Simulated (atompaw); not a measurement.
# Pseudopotential generation for cobalt: PAW (atompaw), PBE

Do these settings give a usable potential? It is generated, then checked for scattering, ghosts and hardness.

Method: atompaw 4.2.0.5, PBE, scalar-relativistic.

### Step 1. The design

Typed settings, in words:

```
element                 : cobalt (Co, Z = 27)
type                    : PAW
frozen core             : [Ne]
valence charge          : 17
reference configuration : 3s2 3p6 3d7.5 4s1.5 4p0
partial waves           : 3s (bound): rc 1.20 bohr; 4s (bound): rc 1.80 bohr; 3p (bound): rc 0.90 bohr; 4p (bound, empty): rc 1.80 bohr; 3d (bound): rc 1.80 bohr; 3d channel at 0.65 Ry: rc 1.50 bohr
local potential         : troulliermartins scheme with l = 3 at 0 Ry, radius 1.70 bohr
core correction         : smooth core density matched at 1.55 bohr
augmentation charge     : besselshape compensation charge, radius 1.55 bohr; PAW radius 1.80 bohr; waves and projectors: custom polynom2 7 10 vanderbiltortho
```

An earlier all-electron run gives the scale for the radii.

All-electron outer shells of the reference configuration (PBE, scalar-relativistic, ld1.x):

```
shell  level (eV)  outermost node (bohr)  outermost maximum (bohr)
   2s     -896.10                   0.08                      0.21
   2p     -767.07                      –                      0.17
   3s      -99.81                   0.31                      0.67
   3p      -63.12                   0.28                      0.68
   3d       -6.04                      –                      0.67
   4s       -4.89                   0.96                      2.38
   4p       -1.03                   1.06                      3.46
```

### Step 2. Generation

Co.input reads:

```
Co 27
GGA-PBE scalarrelativistic loggrid 1500 logderivrange -9 5 351
4 4 3 0 0 0
4 0 1.5
4 1 0
3 2 7.5
0 0 0
c
c
v
v
c
v
v
v
2
1.80 1.55 1.70 1.55
n
n
y
0.65
n
custom polynom2 7 10 vanderbiltortho besselshape
3 0 troulliermartins
1.20
1.80
0.90
1.80
1.80
1.50
PWSCFOUT
UPFDX 0.0125d0 UPFXMIN -7.d0 UPFZMESH 27.d0
END
```

Command:

```console
$ atompaw < Co.input > Co.log
```

Output in the file Co (summary file):

```text
 Completed calculations for Co (AE)

 Exchange-correlation type: GGA, Perdew-Burke-Ernzerhof

 Radial integration grid is logarithmic 
 r0 =   3.0804019E-04 h =   8.3170852E-03   n =      1500 rmax =   8.0000000E+01

 Scalar relativistic calculation

 AEatom converged in  38 iterations
   nz     =  27.00
   delta  =       1.366692079186E-15

 All Electron Orbital energies:         
  n  l      occupancy      energy
  1  0      2.0000000E+00 -5.5789306E+02
  2  0      2.0000000E+00 -6.5862312E+01
  3  0      2.0000000E+00 -7.3358110E+00
  4  0      1.5000000E+00 -3.5947291E-01
  2  1      6.0000000E+00 -5.6378679E+01
  3  1      6.0000000E+00 -4.6389350E+00
  4  1      0.0000000E+00 -7.5372259E-02
  3  2      7.5000000E+00 -4.4425308E-01

 Total energy
   Total                    :    -2786.36255432368898

 ---
 Completed calculations for Co (SC)

 Exchange-correlation type: GGA, Perdew-Burke-Ernzerhof

 Radial integration grid is logarithmic 
 r0 =   3.0804019E-04 h =   8.3170852E-03   n =      1500 rmax =   8.0000000E+01

 Scalar relativistic calculation

 SCatom converged in   4 iterations
   nz     =  27.00
   delta  =       3.285397392180E-17

 Valence Electron Orbital energies:         
  n  l      occupancy      energy
   3  0      2.0000000E+00 -7.3358110E+00
   4  0      1.5000000E+00 -3.5947291E-01
   3  1      6.0000000E+00 -4.6389350E+00
   4  1      0.0000000E+00 -7.5372259E-02
   3  2      7.5000000E+00 -4.4425308E-01

 Total energy
   Total                    :    -2786.36255432679491
   Valence                  :     -376.18528711248086

 PAW parameters: 
       lmax =            2
         rc =    1.8026697348837382     
        irc =         1044
   rc_shape =    1.5519832377837766     
    rc_vloc =    1.7006982661802590     
    rc_core =    1.5519832377837766     
   Vloc: Norm-conserving Troullier-Martins with l= 3;e=   0.0000E+00
   Projector type: improved polynomial pseudization + Vanderbilt ortho.
   Bessel compensation charge shape zeroed at   1.5520E+00

 Number of basis functions     6
 No.   n  nodes  l      Energy         Cp coeff         Occ
  1    3    2    0   -0.7335811E+01  0.1224166E+01  0.2000000E+01
  2    4    3    0   -0.3594729E+00  0.1874106E+01  0.1500000E+01
  3    3    1    1   -0.4638935E+01 -0.4124856E+00  0.6000000E+01
  4    4    2    1   -0.7537226E-01  0.2917472E+02  0.0000000E+00
  5    3    0    2   -0.4442531E+00 -0.3248225E+01  0.7500000E+01
  6  999    1    2    0.6500000E+00 -0.5674732E+00  0.0000000E+00

 Eigenvalues of overlap operator (in the basis of projectors):
    1        7.71585434E-01
    2        8.81562378E-01
    3        8.52513529E+00
    4        5.58342964E+01
    5        4.59422397E+02
    6        1.94168809E+06

 Orbital leakage outside PAW augmentation regions
   orb  is_core?  %out_of_sphere
   1 0    T          -0.00
   2 0    T           0.00
   3 0    F           0.48
   4 0    F          86.44
   2 1    T           0.00
   3 1    F           1.26
   4 1    F          96.77
   3 2    F          13.79

 Summary of PAW energies
   Total valence energy     :   -376.16731652045843
   Smooth energy            :     49.33255301715123
   One center               :   -425.49986953760964
   Smooth kinetic           :     53.95296135092006
   Vloc energy              :    -10.12386124763670
   Smooth exch-corr         :    -12.65690831981436
   One-center xc            :   -106.19528203540142
```

It took 17 s on 1 thread, shared host.

Partial waves on a coarse radial grid (AE all-electron, PS pseudo):

```
r (bohr)    3s AE   3s PS   3d AE   3d PS
   0.069   0.0491  0.1840  0.0332  0.0003
   0.138  -0.5888  0.3618  0.1572  0.0024
   0.208  -0.6170  0.5301  0.3326  0.0080
   0.277  -0.2492  0.6793  0.5068  0.0184
   0.346   0.2275  0.8086  0.6563  0.0344
   0.415   0.6535  0.9154  0.7717  0.0567
   0.485   0.9713  0.9988  0.8538  0.0858
   0.554   1.1640  1.0547  0.9036  0.1203
   0.623   1.2538  1.0839  0.9276  0.1602
   0.692   1.2655  1.0868  0.9316  0.2042
   0.762   1.2220  1.0652  0.9206  0.2517
   0.831   1.1450  1.0238  0.8994  0.2999
   0.900   1.0490  0.9673  0.8713  0.3476
   0.969   0.9450  0.8995  0.8389  0.3930
   1.038   0.8404  0.8220  0.8040  0.4342
   1.108   0.7384  0.7348  0.7675  0.4701
   1.177   0.6446  0.6445  0.7313  0.4985
   1.246   0.5590  0.5590  0.6956  0.5193
   1.315   0.4822  0.4822  0.6608  0.5326
   1.385   0.4132  0.4132  0.6267  0.5389
   1.454   0.3535  0.3535  0.5944  0.5387
   1.523   0.3014  0.3014  0.5636  0.5324
   1.592   0.2563  0.2563  0.5343  0.5203
   1.662   0.2170  0.2170  0.5060  0.5021
   1.731   0.1837  0.1837  0.4797  0.4793
   1.800   0.1553  0.1553  0.4548  0.4548
```

### Step 3. Does it scatter like the atom?

Taken from the files of the generation run. The phase is arctan(r·u′/u) with u = r·R, unwrapped, with energies in Ry. A pole is an energy at which the radial function vanishes at the test radius. The pseudo phase is shifted by a multiple of π to meet the all-electron one at the reference energy. Levels narrower than the energy grid can be missing from the poles. The last column is the largest difference on the grid between −1 and +1 Ry.

| channel | radius (bohr) | reference (Ry) | poles AE | poles PS | window around the reference with phases within 0.05 rad (Ry) | largest difference near zero (rad) |
| --- | --- | --- | --- | --- | --- | --- |
| s | 1.80 | -0.36 | -7.22 | -7.22, 4.92 | below 2.6 | 0.023 |
| p | 1.80 | -0.08 | -4.43 | -4.43, 3.71 | below 1.3 | 0.011 |
| d | 1.80 | -0.44 | 0.13 | 0.13 | below 3.1 | 0.002 |

Phases (rad) along the scan:

```
E (Ry)    s AE    s PS    d AE    d PS
 -9.00   1.345   1.343   1.389   1.396
 -8.52   1.325   1.323   1.384   1.391
 -8.04   1.282   1.279   1.379   1.385
 -7.56   0.963   0.956   1.373   1.379
 -7.08  -1.656  -1.657   1.366   1.373
 -6.60  -1.743  -1.744   1.359   1.365
 -6.12  -1.774  -1.776   1.351   1.357
 -5.64  -1.795  -1.798   1.342   1.348
 -5.16  -1.814  -1.817   1.331   1.337
 -4.68  -1.833  -1.836   1.319   1.325
 -4.20  -1.853  -1.856   1.305   1.310
 -3.72  -1.876  -1.879   1.287   1.292
 -3.24  -1.903  -1.906   1.265   1.270
 -2.76  -1.936  -1.939   1.235   1.239
 -2.28  -1.977  -1.980   1.192   1.196
 -1.80  -2.031  -2.033   1.121   1.125
 -1.32  -2.104  -2.106   0.972   0.975
 -0.84  -2.210  -2.211   0.424   0.426
 -0.36  -2.372  -2.372  -1.132  -1.132
  0.12  -2.632  -2.634  -1.566  -1.566
  0.60  -3.038  -3.051  -1.710  -1.710
  1.08  -3.526  -3.558  -1.798  -1.798
  1.56  -3.919  -3.962  -1.872  -1.871
  2.04  -4.169  -4.216  -1.952  -1.946
  2.52  -4.325  -4.374  -2.051  -2.037
  3.00  -4.428  -4.480  -2.194  -2.156
  3.48  -4.500  -4.557  -2.421  -2.328
  3.96  -4.553  -4.617  -2.804  -2.588
  4.44  -4.595  -4.667  -3.349  -2.968
  4.92  -4.628  -4.712  -3.832  -3.413
```

### Step 4. Cutoff and ghost test in a Bessel basis

A separate test, outside the generator: the pseudo-atom's Hamiltonian at the reference potential is diagonalised in spherical Bessel functions j_l(qr) that vanish at 20 bohr, with q² up to the cutoff.

Even at 400 Ry an occupied level stays 285 mRy from its reference, so no cutoffs are read. The ghost test is not conclusive.

### Step 5. What came out

```
                                                quantity                                      value
                                                 cutoffs                             not determined
                                            bound ghosts                             not determined
largest phase difference near zero energy, channels read                                  0.023 rad
         lowest eigenvalue of the overlap (Bessel basis)                                  0.580 (p)
        share of valence orbitals outside the PAW sphere  3s 0 %, 4s 86 %, 3p 1 %, 4p 97 %, 3d 14 %
                                                UPF file                                    written
```

Even at 400 Ry an occupied level stays 285 mRy from its reference, so no cutoffs are read. Ghosts could not be judged. Near zero energy the phases of the channels with partial waves agree within 0.023 rad.
